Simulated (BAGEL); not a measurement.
# CH6BNP (SMILES C[N]BP): ROHF/cc-pVDZ (density fitting with qzvpp-jkfit)

Aim: the vertical doublet–quartet gap of CH6BNP at ROHF/cc-pVDZ (density fitting with qzvpp-jkfit), from 2 runs. 

Program for the calculation: BAGEL 1.2.2.

### Step 1. Starting point

CH6BNP: 10 atoms, total charge 0, spin state doublet. As SMILES, `C[N]BP`. The shape is that of a GFN2-xTB optimisation. This is one conformer, not always the lowest.

Bond lengths: C1–N2 1.393 Å, N2–B3 1.295 Å, B3–P4 2.021 Å, C1–H5 1.096 Å, C1–H6 1.095 Å, C1–H7 1.099 Å, B3–H8 1.166 Å, P4–H9 1.394 Å, P4–H10 1.393 Å. Some angles: C1–N2–B3 157.6°, N2–B3–P4 117.0°, N2–C1–H5 109.3°, N2–C1–H6 110.7°, N2–C1–H7 111.9°, N2–B3–H8 130.7°, P4–B3–H8 112.3°, B3–P4–H9 94.5°, B3–P4–H10 97.7°, H5–C1–H6 108.7°.

### Step 2. The energy at ROHF/cc-pVDZ (density fitting with qzvpp-jkfit)

hf.json

```json
{ "bagel": [

{
  "title": "molecule",
  "basis": "cc-pvdz.json",
  "df_basis": "qzvpp-jkfit",
  "angstrom": "true",
  "geometry": [
    { "atom": "C", "xyz": [      -1.036050,       1.247090,       0.335770 ] },
    { "atom": "N", "xyz": [       0.152630,       0.792080,      -0.231510 ] },
    { "atom": "B", "xyz": [       0.998600,      -0.060660,      -0.715900 ] },
    { "atom": "P", "xyz": [       0.552840,      -2.020400,      -0.501980 ] },
    { "atom": "H", "xyz": [      -1.394300,       2.118980,      -0.223090 ] },
    { "atom": "H", "xyz": [      -0.879140,       1.539200,       1.379380 ] },
    { "atom": "H", "xyz": [      -1.827400,       0.485090,       0.296060 ] },
    { "atom": "H", "xyz": [       2.027010,       0.103660,      -1.240610 ] },
    { "atom": "H", "xyz": [       1.670630,      -2.301790,       0.281860 ] },
    { "atom": "H", "xyz": [      -0.264830,      -1.903250,       0.620020 ] }
  ]
},

{
  "title": "rohf",
  "nopen": 1
},

{
  "title": "print",
  "file": "orbitals.molden",
  "orbitals": "true"
}

]}
```

The basis set cc-pVDZ is read from a file made from the Basis Set Exchange's data (not shown).

The run is started by

```console
$ BAGEL_NUM_THREADS=1 BAGEL hf.json > hf.out
```

The program printed:

```text
* using 1 threads per process

  ===============================================================
  ===============================================================

  *** Geometry ***

  { "atom" : "C", "xyz" : [     -1.957851,      2.356659,      0.634513 ] },
  { "atom" : "N", "xyz" : [      0.288429,      1.496814,     -0.437490 ] },
  { "atom" : "B", "xyz" : [      1.887081,     -0.114631,     -1.352855 ] },
  { "atom" : "P", "xyz" : [      1.044716,     -3.818003,     -0.948605 ] },
  { "atom" : "H", "xyz" : [     -2.634845,      4.004292,     -0.421579 ] },
  { "atom" : "H", "xyz" : [     -1.661334,      2.908666,      2.606650 ] },
  { "atom" : "H", "xyz" : [     -3.453286,      0.916687,      0.559472 ] },
  { "atom" : "H", "xyz" : [      3.830494,      0.195889,     -2.344413 ] },
  { "atom" : "H", "xyz" : [      3.157033,     -4.349753,      0.532638 ] },
  { "atom" : "H", "xyz" : [     -0.500456,     -3.596621,      1.171668 ] },

  Number of auxiliary basis functions:      463

  Since a DF basis is specified, we compute 2- and 3-index integrals:
    o Being stored without compression. Storage requirement is 0.030 GB

  Number of basis functions:       90
  Number of electrons      :       39

    * METHOD: MOLECULE                             0.39

  *** Open-shell HF ***

  === Nuclear Repulsion ===
   138.4665429488

      * DIIS with orbital gradients will be used.

  === ROHF iteration (cc-pvdz.json) ===
      0       -460.84394246          0.03804478           0.18
      1       -460.91006975          0.04264633           0.18
      2       -460.94073510          0.03544863           0.18
      3       -461.17765774          0.00479938           0.19
      4       -461.18695888          0.00226790           0.18
      5       -461.19187324          0.00193911           0.18
      6       -461.19791889          0.00095425           0.18
      7       -461.20002328          0.00037021           0.18
      8       -461.20055167          0.00017971           0.18
      9       -461.20064529          0.00012192           0.19
     10       -461.20069845          0.00009922           0.18
     11       -461.20073372          0.00006854           0.18
     12       -461.20076164          0.00003576           0.18
     13       -461.20076933          0.00001451           0.18
     14       -461.20076853          0.00000563           0.18
     15       -461.20076611          0.00000295           0.18
     16       -461.20076589          0.00000162           0.18
     17       -461.20076589          0.00000094           0.18
     18       -461.20076603          0.00000057           0.18
     19       -461.20076621          0.00000044           0.19
     20       -461.20076628          0.00000034           0.18
     21       -461.20076631          0.00000020           0.18
     22       -461.20076633          0.00000012           0.18
     23       -461.20076632          0.00000006           0.18
     24       -461.20076632          0.00000003           0.18
     25       -461.20076632          0.00000002           0.19
     26       -461.20076632          0.00000001           0.18
    * SCF iteration converged.

    * S^2 (ROHF) is 0.7500

    * Permanent dipole moment:
           (    0.531375,    -0.849167,    -0.450475) a.u.

    * METHOD: ROHF                                 5.23

    * METHOD: PRINT                                0.03

  ===============================================================
```

Run time: 6 s. Hardware: 1 thread of Arm Neoverse N1, shared host; peak memory 0.12 GiB.

### Step 3. The quartet, same level

calc.json

```json
{ "bagel" : [

{
  "title" : "molecule",
  "basis" : "cc-pvdz.json",
  "df_basis" : "qzvpp-jkfit",
  "angstrom" : "true",
  "geometry" : [
    { "atom" : "C", "xyz" : [      -1.036050,       1.247090,       0.335770 ] },
    { "atom" : "N", "xyz" : [       0.152630,       0.792080,      -0.231510 ] },
    { "atom" : "B", "xyz" : [       0.998600,      -0.060660,      -0.715900 ] },
    { "atom" : "P", "xyz" : [       0.552840,      -2.020400,      -0.501980 ] },
    { "atom" : "H", "xyz" : [      -1.394300,       2.118980,      -0.223090 ] },
    { "atom" : "H", "xyz" : [      -0.879140,       1.539200,       1.379380 ] },
    { "atom" : "H", "xyz" : [      -1.827400,       0.485090,       0.296060 ] },
    { "atom" : "H", "xyz" : [       2.027010,       0.103660,      -1.240610 ] },
    { "atom" : "H", "xyz" : [       1.670630,      -2.301790,       0.281860 ] },
    { "atom" : "H", "xyz" : [      -0.264830,      -1.903250,       0.620020 ] }
  ]
},

{ "title" : "rohf", "nopen" : 3 },

{ "title" : "print", "file" : "orbitals.molden", "orbitals" : "true" }

]}
```

The basis set cc-pVDZ is read from a file made from the Basis Set Exchange's data (not shown).

The run is started by

```console
$ BAGEL_NUM_THREADS=1 BAGEL calc.json > calc.out
```

The program printed:

```text
* using 1 threads per process

  ===============================================================
  ===============================================================

  *** Geometry ***

  { "atom" : "C", "xyz" : [     -1.957851,      2.356659,      0.634513 ] },
  { "atom" : "N", "xyz" : [      0.288429,      1.496814,     -0.437490 ] },
  { "atom" : "B", "xyz" : [      1.887081,     -0.114631,     -1.352855 ] },
  { "atom" : "P", "xyz" : [      1.044716,     -3.818003,     -0.948605 ] },
  { "atom" : "H", "xyz" : [     -2.634845,      4.004292,     -0.421579 ] },
  { "atom" : "H", "xyz" : [     -1.661334,      2.908666,      2.606650 ] },
  { "atom" : "H", "xyz" : [     -3.453286,      0.916687,      0.559472 ] },
  { "atom" : "H", "xyz" : [      3.830494,      0.195889,     -2.344413 ] },
  { "atom" : "H", "xyz" : [      3.157033,     -4.349753,      0.532638 ] },
  { "atom" : "H", "xyz" : [     -0.500456,     -3.596621,      1.171668 ] },

  Number of auxiliary basis functions:      463

  Since a DF basis is specified, we compute 2- and 3-index integrals:
    o Being stored without compression. Storage requirement is 0.030 GB

  Number of basis functions:       90
  Number of electrons      :       39

    * METHOD: MOLECULE                             0.38

  *** Open-shell HF ***

  === Nuclear Repulsion ===
   138.4665429488

      * DIIS with orbital gradients will be used.

  === ROHF iteration (cc-pvdz.json) ===
      0       -460.50956153          0.04206237           0.18
      1       -459.82640852          0.07429423           0.18
      2       -458.90641633          0.09071603           0.18
      3       -460.90786805          0.00985511           0.18
      4       -460.95587766          0.00392837           0.18
      5       -460.97570787          0.00303622           0.18
      6       -460.98923197          0.00182925           0.18
      7       -460.99562896          0.00110165           0.18
      8       -460.99782780          0.00086791           0.18
      9       -460.99939118          0.00076323           0.18
     10       -461.00065592          0.00064628           0.18
     11       -461.00190512          0.00051056           0.18
     12       -461.00268595          0.00038330           0.18
     13       -461.00312444          0.00031318           0.18
     14       -461.00349268          0.00019460           0.18
     15       -461.00367355          0.00015301           0.18
     16       -461.00377855          0.00009130           0.18
     17       -461.00387262          0.00004659           0.18
     18       -461.00397517          0.00002930           0.19
     19       -461.00396818          0.00001444           0.19
     20       -461.00398878          0.00000701           0.18
     21       -461.00400721          0.00000294           0.18
     22       -461.00401200          0.00000161           0.18
     23       -461.00401084          0.00000105           0.19
     24       -461.00401124          0.00000062           0.19
     25       -461.00401145          0.00000024           0.18
     26       -461.00401224          0.00000013           0.19
     27       -461.00401237          0.00000007           0.19
     28       -461.00401240          0.00000004           0.18
     29       -461.00401243          0.00000002           0.19
     30       -461.00401244          0.00000001           0.19
     31       -461.00401243          0.00000001           0.19
    * SCF iteration converged.

    * S^2 (ROHF) is 3.7500

    * Permanent dipole moment:
           (    1.316130,    -1.365500,    -0.983379) a.u.

    * METHOD: ROHF                                 6.16

    * METHOD: PRINT                                0.04

  ===============================================================
```

Run time: 6.9 s. Hardware: 1 thread of Arm Neoverse N1, shared host; peak memory 0.12 GiB.

### Step 4. Results

Level: ROHF/cc-pVDZ (density fitting with qzvpp-jkfit).

```
                                        quantity          value
                           doublet: total energy  -461.20077 Eh
                          doublet: dipole moment         2.79 D
                                   doublet: ⟨S²⟩          0.750
                           quartet: total energy  -461.00401 Eh
                          quartet: dipole moment         5.43 D
                                   quartet: ⟨S²⟩          3.750
vertical energy of the quartet above the doublet       5.354 eV
```

At this shape the quartet lies 5.35 eV (123 kcal/mol) above the doublet.
